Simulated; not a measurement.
# A two-dimensional sheet of ZnSe of the honeycomb type: a line through an energy map

Method: DFT PBE+D3(BJ), scalar-relativistic, plane waves, PAW.

## (1) The structure to begin with

Symmetry: P-6m2, No. 187, hexagonal system. The conventional cell has a = 3.811 Å, b = 3.811 Å, c = 28.000 Å, α = 90.00°, β = 90.00°, γ = 120.00°. Around Zn (site symmetry -6m2) lie 3 Se at 2.20 Å. Se (site symmetry -6m2) has 3 Zn at 2.20 Å as nearest neighbours.

Coordinates:

```cif
data_structure
_symmetry_space_group_name_H-M 'P-6m2'
_symmetry_Int_Tables_number 187
_cell_length_a 3.8110
_cell_length_b 3.8110
_cell_length_c 28.0000
_cell_angle_alpha 90.000
_cell_angle_beta 90.000
_cell_angle_gamma 120.000
_cell_volume 352.18
loop_
_atom_site_label
_atom_site_type_symbol
_atom_site_symmetry_multiplicity
_atom_site_Wyckoff_symbol
_atom_site_fract_x
_atom_site_fract_y
_atom_site_fract_z
_atom_site_occupancy
Zn1 Zn 1 d 0.33333 0.66667 0.50000 1
Se1 Se 1 f 0.66667 0.33333 0.50000 1
```


## (2) Plan of the line

Atoms count from 1 in the order of the input.

The lattice constant and the buckling of a sheet are varied, nothing relaxed.

The axes are (1) lattice constant a of the sheet (both vectors scaled alike): 8 values from 3.811 to 4.268 Å; (2) buckling: height of Zn1 above Se2: 8 values from 0.000 to 1.000 Å.

Nothing else is relaxed. Points are written as (first, second).

## (3) The run at (3.811 Å, 0.000 Å)

Along c the cell is not periodic, so the sheet has no images above or below.

The input, input.yaml:

```yaml
crystal:
  lattice:
    - [3.811, 0.0, 0.0]
    - [-1.9055, 3.3004228138, 0.0]
    - [0.0, 0.0, 28.0]
  atoms:
    - { symbol: Zn, position: [0.3333333333, 0.6666666667, 0.5] }
    - { symbol: Se, position: [0.6666666667, 0.3333333333, 0.5] }
  periodic: [true, true, false]
basis:
  ecutwfc: 420
kpoints:
  mp_grid: { grid: [9, 9, 1] }
hamiltonian:
  xc: pbe
  dispersion: d3bj
scf:
  occupations: { method: gaussian, width: 0.02 }
output:
  forces: true
  stress: true
  eigenvalues: true
```

Command:

```console
dft run input.yaml --threads 1 --pin off --max-ram 3072MiB --backend cpu --events-out ev --progress --plain --runs-dir out
```

What time and memory should one allow on 1 thread of Arm Neoverse V1, shared host?

About 10 s, with a peak of 0.45 GiB.
